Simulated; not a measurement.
# Er3RuC: from a guess to a relaxed structure, part 2 of 2

Aim: relax a trial structure of Er3RuC and see where it ends.

DFT PBE, scalar-relativistic, plane waves, PAW; 4f electrons in the core of a trivalent norm-conserving potential.

## 4. Spin check on a coarse mesh

input.yaml

```yaml
crystal:
  lattice:
    - [5.1287406556, 0.0, 0.0]
    - [0.0, 5.1287406556, 0.0]
    - [0.0, 0.0, 5.1287406556]
  atoms:
    - { symbol: Er, position: [0.0, 0.5, 0.5] }
    - { symbol: Er, position: [0.5, 0.0, 0.5] }
    - { symbol: Er, position: [0.5, 0.5, 0.0] }
    - { symbol: Ru, position: [0.5, 0.5, 0.5], spin: 1.0 }
    - { symbol: C, position: [0.0, 0.0, 0.0] }
basis:
  ecutwfc: 770
kpoints:
  mp_grid: { grid: [4, 4, 4] }
hamiltonian:
  xc: pbe
  pseudopotentials:
    kind: paw
    paw: { Er: "pseudopotentials/pbe/nc/lanthanide_3plus/Er.nc.paw" }
scf:
  occupations: { method: gaussian, width: 0.1 }
  lower_state_search: "off"
output:
  forces: true
  stress: true
  eigenvalues: true
  populations: true
magnetization:
  spin_polarized: true
```

Command:

```bash
$ dft run input.yaml --threads 1 --pin off --max-ram 2560MiB --backend cpu --events-out ev --progress --plain --runs-dir out
```

What it wrote, cut to the lines that bear on the results:

```text
[...]
SCF converged after 17 iterations
Magnetization: -0.0000 μB (26.5000 up, 26.5000 down)
Absolute magnetization: 0.0000 μB (∫|ρ↑−ρ↓|, with the PAW one-centre terms)
Spin contamination: 0.0000 ħ² per cell (⟨S²⟩ above its minimum at these occupations)
[...]
        0.000000       0.097718      -0.000000
        0.000000      -0.000000       0.097718
  P = ⅓ Tr σ = 0.0977 GPa (0.977 kbar)
--- Band table (eV; the first three rows and the last of 20) ---
[...]
--- Löwdin populations: 5 sites ---
  site symbol       q [e]    m [muB]
     0     Er     10.5917    -0.0000
     1     Er     10.5917    -0.0000
     2     Er     10.5917    -0.0000
     3     Ru     16.3259     0.0000
     4      C      4.7019    -0.0000
  spilling = 0.003717 (of n_electrons = 53.000000)
```

Wall time 12 s (1 thread of Intel Xeon 6975P-C (Granite Rapids), shared host); peak memory 0.66 GiB.

Site by site:

```tsv
atom	Löwdin electrons
Er1	10.59
Er2	10.59
Er3	10.59
Ru4	16.33
C5	4.70
```

The Löwdin counts miss 0.20 of the 53 electrons, which the atomic orbitals do not span, so they are no charges.

The same cell is solved with trial moments on Ru. The largest site moment that stays is 0.00 μB and the cell's total 0.00 μB. The workflow keeps spin only above 0.25 μB on a site, so the next run goes without spin.

## 5. Final relaxation

The end of the coarse run is made exact in the group found at a tolerance of 0.06 Å and reduced to its primitive cell.

input.yaml

```yaml
crystal:
  lattice:
    - [5.1287406556, 0.0, 0.0]
    - [0.0, 5.1287406556, 0.0]
    - [0.0, 0.0, 5.1287406556]
  atoms:
    - { symbol: Er, position: [0.0, 0.5, 0.5] }
    - { symbol: Er, position: [0.5, 0.0, 0.5] }
    - { symbol: Er, position: [0.5, 0.5, 0.0] }
    - { symbol: Ru, position: [0.5, 0.5, 0.5] }
    - { symbol: C, position: [0.0, 0.0, 0.0] }
basis:
  ecutwfc: 770
kpoints:
  mp_grid: { grid: [8, 8, 8] }
hamiltonian:
  xc: pbe
  pseudopotentials:
    kind: paw
    paw: { Er: "pseudopotentials/pbe/nc/lanthanide_3plus/Er.nc.paw" }
scf:
  occupations: { method: gaussian, width: 0.1 }
output:
  forces: true
  stress: true
  eigenvalues: true
  write_density: true
  write_potential: true
  elf: true
  volumetric_format: npy
relax:
  adjacent_minimum: "off"
  f_tol: 0.01
  max_steps: 80
  cell: { stress_tol: 0.05 }
```

Command:

```bash
$ dft run input.yaml --threads 1 --pin off --max-ram 2560MiB --backend cpu --events-out ev --progress --plain --runs-dir out
```

What it wrote:

```text
Warning: RAYON_NUM_THREADS=1 ignored (pool sized by the plan → 1); use --threads N
Er: read from a norm-conserving record beside PAW files; such a site has no one-centre terms, and under a hybrid no exact exchange with its core (scaled_semilocal), whatever hamiltonian.pseudopotentials.frozen_core_exchange says
Engine: dft, x86_64-unknown-linux-gnu
Pseudopotentials: kind: paw
Pseudopotential: Er, nc, valence charge 11, recommended cutoff 761.918815 eV (normal), <dir>
Pseudopotential: Ru, paw, valence charge 16, recommended cutoff 420 eV (normal), Ru.paw
Pseudopotential: C, paw, valence charge 4, recommended cutoff 420 eV (normal), C.paw
Functional definition: PBE
  parameter kappa = 0.804
  parameter beta = 0.06672455060314922
  exchange = pbe_x(kappa = kappa, mu = beta*pi^2/3)
  correlation = pbe_c(beta = beta)
Crystal: 5 atoms, lattice volume = 134.906 Å³
Basis set: ecut = 770 eV, 6619 PW (Γ), exchange–correlation on 96×96×96 points (8 copies of the dense FFT grid, shifted against one another)
Bands: 32, of which v1, the nominal top of the filled ones, is band 27 counted from 1 (26 counted from 0)
Symmetry: 48 space group operations
Space group: Pm-3m (ITA 221), of the structure as read, at distance tolerance 5.1e-5 Å
k-points: 35 of 512
Non-local potential: Er, projectors of the file, l = 0: 2, l = 1: 2, l = 2: 2, l = 3: 1
Non-local potential: Ru, projectors of the file, l = 0: 3, l = 1: 2, l = 2: 2, l = 3: 1
Non-local potential: C, projectors of the file, l = 0: 2, l = 1: 2, l = 2: 1
PAW form: soft (Blöchl's): semilocal exchange-correlation on the pseudo side does not see the compensation charge
PAW one-centre angular grid: Ru, 590 points (default); XC on 64 Gauss nodes
PAW one-centre angular grid: C, 110 points (default); XC on 64 Gauss nodes
Initial density: superposition of atomic densities (chi_scale 0.1, normalization cell, long waves kept (reshape's long-wave potential 0.00 eV rms))
Initial wavefunctions: pseudopotential atomic-orbital guess
Functional: x = pbe(κ = 0.804, μ = 0.2195149727645171), c = pbe(β = 0.06672455060314922)
SCF iter   1: F=—  HF=-9811.777894 eV  |F-HF|=—  |Δ(HF+E_count)|=         —  Δρ=7.88e-2  dr2=1.27e1  ethr=3.10e-3  ⟨swp⟩=6.9  Hψ=4613  notcnv=0
preconditioner: auto → Kerker (q_TF=auto, 2.335 Å⁻¹)  [metal: Δε(μ)=0.019 eV  Ē_g=3.794 eV  σ=0.100 eV  W_gap=0.11  n_scr=26 (ndim 8)  ℏωp=14.7 eV  f_vac=0.000  D(μ)=7.97/eV (n_scr^D=80)]
SCF iter   2: F=—  HF=-9809.916301 eV  |F-HF|=—  |Δ(HF+E_count)|=    1.86e0  Δρ=2.21e-2  dr2=1.21e0  ethr=3.10e-3  ⟨swp⟩=3.5  Hψ=2704  notcnv=0  defer=11
SCF iter   3: F=—  HF=-9809.765120 eV  |F-HF|=—  |Δ(HF+E_count)|=   1.51e-1  Δρ=1.10e-2  dr2=3.53e-1  ethr=2.28e-3  ⟨swp⟩=2.1  Hψ=1233  notcnv=0  defer=11
SCF iter   4: F=—  HF=-9809.702959 eV  |F-HF|=—  |Δ(HF+E_count)|=   6.22e-2  Δρ=1.85e-3  dr2=1.11e-2  ethr=6.65e-4  ⟨swp⟩=3.6  Hψ=1960  notcnv=0  defer=15
SCF iter   5: F=—  HF=-9809.702679 eV  |F-HF|=—  |Δ(HF+E_count)|=   2.80e-4  Δρ=8.17e-4  dr2=1.31e-3  ethr=2.09e-5  ⟨swp⟩=2.3  Hψ=1594  notcnv=0  defer=15
SCF iter   6: F=—  HF=-9809.702770 eV  |F-HF|=—  |Δ(HF+E_count)|=   9.02e-5  Δρ=3.97e-4  dr2=3.16e-4  ethr=2.47e-6  ⟨swp⟩=2.1  Hψ=1572  notcnv=0  defer=15
SCF iter   7: F=—  HF=-9809.702744 eV  |F-HF|=—  |Δ(HF+E_count)|=   2.53e-5  Δρ=6.22e-5  dr2=7.65e-6  ethr=5.97e-7  ⟨swp⟩=2.0  Hψ=1502  notcnv=0  defer=15
SCF iter   8: F=—  HF=-9809.702985 eV  |F-HF|=—  |Δ(HF+E_count)|=   2.41e-4  Δρ=1.63e-5  dr2=5.85e-7  ethr=1.44e-8  ⟨swp⟩=2.0  Hψ=1951  notcnv=0  defer=15
SCF iter   9: F=-9809.702985 eV  HF=-9809.702985 eV  |F-HF|=9.55e-10  |Δ(HF+E_count)|=   2.29e-7  Δρ=2.53e-6  dr2=1.06e-8  ethr=1.89e-10  ⟨swp⟩=16.4  Hψ=9550  notcnv=0
SCF 1 converged in 9 iterations: F = -9809.702985 eV  dr2 = 1.06e-8
relax step   1: F+E_penalty+E_count = -9809.70298506 eV  Δ(F+E_penalty+E_count) = +0.000e0 eV  max|allowed force component| = 2.702e-29 eV/Å  Δτ_max = 0.0000 Å  P = -0.202 GPa  Ω = 134.906 Å³  (9 SCF iters, dr2 threshold 1.00e-7 eV, accepted)
Crystal: 5 atoms, lattice volume = 134.185 Å³
Initial density: handed on by an earlier stage of this run
Initial wavefunctions: those handed on with the density
iter 1 solved again at ethr=9.77e-7 eV; its pass at ethr=3.10e-3 eV (dr2=5.18e-4 eV) is discarded
SCF iter   1: F=—  HF=-9809.703069 eV  |F-HF|=—  |Δ(HF+E_count)|=         —  Δρ=3.26e-4  dr2=3.82e-4  ethr=9.77e-7  ⟨swp⟩=2.0  Hψ=6134  notcnv=0
preconditioner: auto → Kerker (q_TF=auto, 2.337 Å⁻¹)  [metal: Δε(μ)=0.025 eV  Ē_g=3.900 eV  σ=0.100 eV  W_gap=0.14  n_scr=26 (ndim 8)  ℏωp=14.7 eV  f_vac=0.000  D(μ)=3.41/eV (n_scr^D=26)]
SCF iter   2: F=—  HF=-9809.703032 eV  |F-HF|=—  |Δ(HF+E_count)|=   3.65e-5  Δρ=1.41e-4  dr2=6.77e-5  ethr=7.21e-7  ⟨swp⟩=2.0  Hψ=1196  notcnv=0
SCF iter   3: F=—  HF=-9809.703259 eV  |F-HF|=—  |Δ(HF+E_count)|=   2.27e-4  Δρ=6.13e-5  dr2=9.39e-6  ethr=1.28e-7  ⟨swp⟩=2.0  Hψ=1212  notcnv=0
SCF iter   4: F=—  HF=-9809.703257 eV  |F-HF|=—  |Δ(HF+E_count)|=   1.67e-6  Δρ=4.40e-5  dr2=5.35e-6  ethr=1.77e-8  ⟨swp⟩=2.0  Hψ=1919  notcnv=0
SCF iter   5: F=—  HF=-9809.703257 eV  |F-HF|=—  |Δ(HF+E_count)|=   7.06e-7  Δρ=1.09e-5  dr2=2.37e-7  ethr=1.01e-8  ⟨swp⟩=2.0  Hψ=1357  notcnv=0
SCF iter   6: F=-9809.703257 eV  HF=-9809.703257 eV  |F-HF|=4.84e-8  |Δ(HF+E_count)|=   1.21e-8  Δρ=5.00e-6  dr2=6.17e-8  ethr=1.93e-10  ⟨swp⟩=12.2  Hψ=8695  notcnv=0
SCF 2 converged in 6 iterations: F = -9809.703257 eV  dr2 = 6.17e-8
relax step   2: F+E_penalty+E_count = -9809.70325676 eV  Δ(F+E_penalty+E_count) = -2.717e-4 eV  max|allowed force component| = 3.395e-29 eV/Å  Δτ_max = 0.0000 Å  P = +0.095 GPa  Ω = 134.185 Å³  energy of the carried Pulay correction = +2.683e-5 eV  (6 SCF iters, dr2 threshold 1.02e-7 eV, accepted)
Crystal: 5 atoms, lattice volume = 134.415 Å³
iter 1 solved again at ethr=1.01e-7 eV; its pass at ethr=3.10e-3 eV (dr2=5.36e-5 eV) is discarded
SCF iter   1: F=—  HF=-9809.703076 eV  |F-HF|=—  |Δ(HF+E_count)|=         —  Δρ=1.03e-4  dr2=3.87e-5  ethr=1.01e-7  ⟨swp⟩=2.0  Hψ=6144  notcnv=0
preconditioner: auto → Kerker (q_TF=auto, 2.336 Å⁻¹)  [metal: Δε(μ)=0.022 eV  Ē_g=3.894 eV  σ=0.100 eV  W_gap=0.13  n_scr=26 (ndim 8)  ℏωp=14.7 eV  f_vac=0.000  D(μ)=3.41/eV (n_scr^D=26)]
SCF iter   2: F=—  HF=-9809.703088 eV  |F-HF|=—  |Δ(HF+E_count)|=   1.21e-5  Δρ=4.51e-5  dr2=6.86e-6  ethr=7.30e-8  ⟨swp⟩=2.0  Hψ=1195  notcnv=0
SCF iter   3: F=—  HF=-9809.703316 eV  |F-HF|=—  |Δ(HF+E_count)|=   2.27e-4  Δρ=1.90e-5  dr2=9.23e-7  ethr=1.29e-8  ⟨swp⟩=2.0  Hψ=1210  notcnv=0
SCF iter   4: F=—  HF=-9809.703315 eV  |F-HF|=—  |Δ(HF+E_count)|=   1.61e-7  Δρ=1.33e-5  dr2=4.80e-7  ethr=1.74e-9  ⟨swp⟩=2.0  Hψ=1918  notcnv=0
iter 5 did not close the SCF: its close was put off for the readings that it lacked (scf_convergence_deferred on its scf_iter line)
SCF iter   5: F=-9809.703315 eV  HF=-9809.703315 eV  |F-HF|=9.01e-9  |Δ(HF+E_count)|=   6.35e-8  Δρ=3.31e-6  dr2=2.17e-8  ethr=9.06e-10  ⟨swp⟩=2.0  Hψ=1356  notcnv=0
SCF iter   6: F=-9809.703315 eV  HF=-9809.703315 eV  |F-HF|=4.31e-9  |Δ(HF+E_count)|=   1.23e-9  Δρ=1.49e-6  dr2=5.62e-9  ethr=4.10e-11  ⟨swp⟩=7.5  Hψ=7805  notcnv=0
SCF 3 converged in 6 iterations: F = -9809.703315 eV  dr2 = 5.62e-9
relax step   3: F+E_penalty+E_count = -9809.70331539 eV  Δ(F+E_penalty+E_count) = -5.864e-5 eV  max|allowed force component| = 7.242e-29 eV/Å  Δτ_max = 0.0000 Å  P = -0.001 GPa  Ω = 134.415 Å³  energy of the carried Pulay correction = +1.828e-5 eV  (6 SCF iters, dr2 threshold 2.25e-8 eV, accepted)
Initial wavefunctions: pseudopotential atomic-orbital guess (no wavefunctions were taken with the density)
iter 1 solved again at ethr=6.21e-7 eV; its pass at ethr=3.10e-3 eV (dr2=3.29e-4 eV) is discarded
SCF iter   1: F=—  HF=-9809.703061 eV  |F-HF|=—  |Δ(HF+E_count)|=         —  Δρ=3.12e-6  dr2=1.79e-8  ethr=6.21e-7  ⟨swp⟩=3.5  Hψ=8001  notcnv=0
eigensolver tolerance schedule: the retry pair's looser diagonalisation over-reported the residual by 18416.54 of it (diagonalisation noise at an unbounded share of the residual, at the tolerance the schedule requests for it); recorded, not acted on — ethr = c·dr2/N_el stays at c = 1.0e-1
preconditioner: auto → Kerker (q_TF=auto, 2.336 Å⁻¹)  [metal: Δε(μ)=0.023 eV  Ē_g=3.894 eV  σ=0.100 eV  W_gap=0.13  n_scr=26 (ndim 8)  ℏωp=14.7 eV  f_vac=0.000  D(μ)=3.41/eV (n_scr^D=26)]
SCF iter   2: F=—  HF=-9809.703298 eV  |F-HF|=—  |Δ(HF+E_count)|=   2.37e-4  Δρ=1.54e-6  dr2=2.94e-9  ethr=3.37e-11  ⟨swp⟩=4.5  Hψ=3030  notcnv=0
SCF iter   3: F=—  HF=-9809.703298 eV  |F-HF|=—  |Δ(HF+E_count)|=  1.27e-10  Δρ=8.48e-7  dr2=5.96e-10  ethr=5.55e-12  ⟨swp⟩=2.0  Hψ=1619  notcnv=0
SCF iter   4: F=—  HF=-9809.703298 eV  |F-HF|=—  |Δ(HF+E_count)|=  2.35e-10  Δρ=1.73e-7  dr2=5.39e-11  ethr=1.12e-12  ⟨swp⟩=2.1  Hψ=1362  notcnv=0
iter 5 did not close the SCF: its close was put off for the readings that it lacked (scf_convergence_deferred on its scf_iter line)
SCF iter   5: F=-9809.703298 eV  HF=-9809.703298 eV  |F-HF|=7.28e-12  |Δ(HF+E_count)|=  1.27e-11  Δρ=8.69e-8  dr2=1.49e-11  ethr=1.00e-12  ⟨swp⟩=1.0  Hψ=1120  notcnv=0
iter 6 did not close the SCF: its close was put off for the readings that it lacked (scf_convergence_deferred on its scf_iter line)
SCF iter   6: F=-9809.703298 eV  HF=-9809.703298 eV  |F-HF|=1.82e-12  |Δ(HF+E_count)|=  1.82e-12  Δρ=2.06e-8  dr2=7.18e-13  ethr=1.00e-12  ⟨swp⟩=1.0  Hψ=1120  notcnv=0
iter 7 did not close the SCF: its close was put off for the readings that it lacked (scf_convergence_deferred on its scf_iter line)
SCF iter   7: F=-9809.703298 eV  HF=-9809.703298 eV  |F-HF|=3.64e-12  |Δ(HF+E_count)|=  1.82e-12  Δρ=7.56e-9  dr2=1.14e-13  ethr=1.00e-12  ⟨swp⟩=1.0  Hψ=1120  notcnv=0
iter 8 did not close the SCF: its close was put off for the readings that it lacked (scf_convergence_deferred on its scf_iter line)
SCF iter   8: F=-9809.703298 eV  HF=-9809.703298 eV  |F-HF|=3.64e-12  |Δ(HF+E_count)|=    0.00e0  Δρ=1.13e-9  dr2=1.44e-15  ethr=1.00e-12  ⟨swp⟩=1.0  Hψ=1120  notcnv=0
SCF iter   9: F=-9809.703298 eV  HF=-9809.703298 eV  |F-HF|=0.00e0  |Δ(HF+E_count)|=  3.64e-12  Δρ=5.17e-10  dr2=4.54e-16  ethr=1.00e-12  ⟨swp⟩=4.0  Hψ=3977  notcnv=0
SCF 4 converged in 9 iterations: F = -9809.703298 eV  dr2 = 4.54e-16
relax step   4: F+E_penalty+E_count = -9809.70329774 eV  Δ(F+E_penalty+E_count) = +1.765e-5 eV  max|allowed force component| = 6.051e-29 eV/Å  Δτ_max = 0.0000 Å  P = -0.001 GPa  Ω = 134.415 Å³  stress off target by 1.11e-3 GPa  SCF on the basis re-selected at this cell (its energy is not comparable with the rows above)  (9 SCF iters)
basis re-selected at this cell: Δ(F+E_penalty+E_count) = +1.765e-5 eV, ΔP = -0.000 GPa vs the last step (what re-selecting the basis moved, of the pressure what is left beyond the Pulay correction that the steps carried, after the strain that the cell walked since its last selection, with what the two solves' SCF thresholds leave and, on support functions, any second-order correction that the steps lacked; it is no measure of the basis error at this ecutwfc). This SCF's stress stands 1.11e-3 GPa from its target on what of the cell is left free (relax.cell.stress_tol is 5.00e-2 GPa) and its largest allowed force component is 6.05e-29 eV/Å (relax.f_tol is 1.00e-2 eV/Å): within both
SCF converged after 9 iterations
Free energy (F): -9809.703298 eV
Harris-Foulkes:  -9809.703298 eV  (|F-HF|=0.00e0)
Internal energy: -9809.686251 eV  (E = F + TS)
E sigma→0 (E₀):  -9809.694775 eV
Entropy (-TS):   -0.017046 eV (-3.409 meV/atom)
Fermi energy:    9.157118 eV
--- Per-component energies (eV) ---
  E_band       = -724.051039
  E_kinetic    = 1508.159330
  E_local      = -5176.399545  (includes V_loc(G=0)·N_el)
  E_nonlocal   = 357.787011
  E_hartree    = 1866.747006
  E_xc         = -1175.610245
  E_vxc        = -916.553033  (∫ρ·V_xc dr)
  E_paw        = -3560.829651  (= ΣΔE_a)
  E_vpaw       = -230.538864  (= ΣTr[D̂ρ^β])
  E_aug_tail   = 0.000048  (compensation charges beyond the density's cutoff)
  E_ewald      = -3629.540207
  E_smearing   = -0.017046  (= −TS)
  E_closure    = 0.000000  (closes the sum)
  Σ components = -9809.703298   (vs F -9809.703298, Δ=0.00e0)
--- Forces (eV/Å), atoms counted from 1 ---
  atom   1  Er     0.00000000     0.00000000    -0.00000000
  atom   2  Er     0.00000000    -0.00000000     0.00000000
  atom   3  Er     0.00000000     0.00000000    -0.00000000
  atom   4  Ru     0.00000000    -0.00000000     0.00000000
  atom   5  C     -0.00000000     0.00000000     0.00000000
  max |Σ_I F_I| component: 1.18e-28 eV/Å
--- Stress (GPa, compression-positive) ---
       -0.001113       0.000000      -0.000000
       -0.000000      -0.001113      -0.000000
       -0.000000      -0.000000      -0.001113
  P = ⅓ Tr σ = -0.0011 GPa (-0.011 kbar)
--- Band table (eV; the first three rows and the last of 35) ---
  k-point 0: bands = ["-62.7107", "-42.0080", "-41.9844", "-41.9844", "-32.8945", "-32.8945", "-32.8945", "-15.9593", "-15.9593", "-15.9593", "-15.8359", "-15.8359", "-15.8359", "-15.6689", "-15.6689", "-15.6689", "0.9027", "4.6910", "5.5927", "5.5927", "5.5927", "5.8304", "5.8304", "8.8504", "8.8504", "8.8504", "8.8667", "8.8667", "8.9005", "11.8044", "11.8044", "11.8044"]
  k-point 1: bands = ["-62.7107", "-42.0076", "-41.9861", "-41.9844", "-32.8945", "-32.8945", "-32.8897", "-15.9574", "-15.9541", "-15.9541", "-15.8380", "-15.8380", "-15.8365", "-15.6947", "-15.6730", "-15.6730", "0.9318", "4.7583", "5.6023", "5.6727", "5.6727", "5.8389", "5.9681", "8.2197", "8.8275", "8.8275", "8.9560", "8.9793", "9.5857", "11.6851", "11.6851", "11.7757"]
  k-point 2: bands = ["-62.7106", "-42.0064", "-41.9903", "-41.9844", "-32.8945", "-32.8945", "-32.8780", "-15.9500", "-15.9398", "-15.9398", "-15.8447", "-15.8447", "-15.8378", "-15.7593", "-15.6830", "-15.6830", "1.0037", "4.8472", "5.6258", "5.8588", "5.8825", "5.8825", "6.4414", "7.7644", "8.7968", "8.7968", "9.1072", "9.3042", "10.2198", "11.0483", "11.0483", "11.7008"]
  k-point 34: bands = ["-62.7101", "-42.0007", "-42.0007", "-42.0007", "-32.8613", "-32.8613", "-32.8613", "-16.1138", "-15.9918", "-15.9918", "-15.9918", "-15.7964", "-15.7964", "-15.7379", "-15.7379", "-15.7379", "1.1690", "6.9857", "6.9857", "6.9857", "7.3059", "7.3059", "7.3059", "8.2186", "8.2186", "8.6868", "8.6868", "8.6868", "9.3665", "10.1137", "10.7221", "10.7221"]
--- Relaxed structure (3 steps of the walk, 3 accepted, 1 SCFs on fresh bases) ---
  F+E_penalty+E_count = -9809.70329774 eV   max|allowed force component| = 6.051e-29 eV/Å   (the final SCF, on the basis selected at the relaxed cell)
  cell:  # Å, volume = 134.4148 Å³
    - [5.122504624953379, -1.8055593228630336e-35, -1.6049416203226962e-35]
    - [-1.8055593228630336e-35, 5.122504624953379, 0.0]
    - [-8.024708101613481e-36, 0.0, 5.122504624953379]
  atoms:
    - { symbol: Er, position: [-3.862741260668016e-37, 0.49999999999999994, 0.49999999999999994] }
    - { symbol: Er, position: [0.49999999999999994, 2.0536092755611077e-37, 0.49999999999999994] }
    - { symbol: Er, position: [0.49999999999999994, 0.49999999999999994, 2.2002956548894202e-38] }
    - { symbol: Ru, position: [0.49999999999999994, 0.49999999999999994, 0.49999999999999994] }
    - { symbol: C, position: [1.0561419125037984e-36, -1.4301921752910615e-37, -8.80118261728085e-38] }
```

Run time: 48 s. Hardware: 1 thread of Intel Xeon 6975P-C (Granite Rapids), shared host; peak memory 0.68 GiB.

The steps of the relaxation:

```
step  E - E(step 1) (eV/cell)  largest force component (eV/Å)  pressure (GPa)  volume (Å³)
   1                   0.0000                          0.0000           -0.20       134.91
   2                  -0.0003                          0.0000            0.09       134.19
   3                  -0.0003                          0.0000            0.00       134.41
   4                  -0.0003                          0.0000            0.00       134.41
```

Step 1 is the start. Step 4 repeats the geometry before it on a plane-wave basis chosen anew for that cell, so its energy need not be comparable with the rows above.

|  | before | after | change |
| --- | --- | --- | --- |
| a (Å) | 5.129 | 5.123 | -0.1 % |
| b (Å) | 5.129 | 5.123 | -0.1 % |
| c (Å) | 5.129 | 5.123 | -0.1 % |
| volume (Å³/atom) | 26.98 | 26.88 | -0.4 % |
| shortest distance (Å) | 2.564 | 2.561 | -0.1 % |
| space group (0.01 Å) | Pm-3m | Pm-3m | same |

The run keeps the 48 symmetry operations of the start, so it could not have lowered the symmetry.

Density in a lattice plane of the grid's cell (edges 5.12 and 5.12 Å, at 0.500 of the third edge), which holds Er and Ru.

Ten even steps from ' ' (0.04 e/Å³) to '@' (10.23 e/Å³):
```
                  ::--::..::--::                
                  ..::::::::::..                
                    ..........                  
                                                
                                                
                                                
....                ..::::::..                ..
::::::..          ..--++**++--..          ..::::
::::--::..      ..--**%%@@%%**--..      ..::--::
....::::..      ..==##@@@@@@##==..      ..::::..
::::--::..      ..--**%%@@%%**--..      ..::--::
::::::..          ..--++**++--..          ..::::
....                ..::::::..                ..
                                                
                                                
                                                
                    ..........                  
                  ..::::::::::..                
                  ::--::..::--::                
                ..::::......::::..              
```
Columns run along the first of these edges and rows up along the second, over one cell in 24 and 20 even steps from the bottom left corner. Atoms in the plane (fractional): Er at (1.00, 0.50), Er at (0.50, 0.00), Ru at (0.50, 0.50).

ELF in the same plane.

Ten even steps from '0' (0.01) to '9' (0.86):
```
222210137995359973101222
222211015899899851011222
111221112468886421112211
000122222223432222222100
110013443322222334431001
543112444334443344421134
997422333346664333322479
999842333567776533324899
358963235776567753236985
017973246774147764237971
358963235776567753236985
999842333567776533324899
997422333346664333322479
543112444334443344421134
110013443322222334431001
000122222223432222222100
111221112468886421112211
222211015899899851011222
222210137995359973101222
222110148972027984101122
```
Columns run along the first of these edges and rows up along the second, over one cell in 24 and 20 even steps from the bottom left corner. Atoms in the plane (fractional): Er at (1.00, 0.50), Er at (0.50, 0.00), Ru at (0.50, 0.50).

Both are smooth fields of the valence electrons: close to the nuclei they are not physical.

Outside the cores ELF peaks at 0.84 in the shell around C, 0.7 Å from C; 0.48 between the atoms, 1.7 Å from Ru.

## 6. Summary of results

The summary covers parts 1 to 2. Changes of volume or cell count from the first structure of part 1.

| quantity | value |
| --- | --- |
| symmetry at the end (tolerance 0.05 Å) | space group Pm-3m (No. 221) |
| conventional cell | a = 5.123 Å, b = 5.123 Å, c = 5.123 Å, α = 90.00°, β = 90.00°, γ = 90.00° |
| volume | 26.88 Å³/atom |
| energy over the elements | +1.03 eV/atom |
| gap on the mesh | none (metal) |

**Reading.** The space group Pm-3m (No. 221) is kept, and the volume per atom grows by 50.3 % from the first guess. With a positive formation energy it can't be a ground state. No finished test with a distortion of lower symmetry is shown, so the end may be a saddle point. The runs treat Er without spin-orbit coupling. The lanthanide's 4f electrons sit in the core of its potential, so it is trivalent by construction and shows no f bands or moments. Other magnetic orders were not searched.
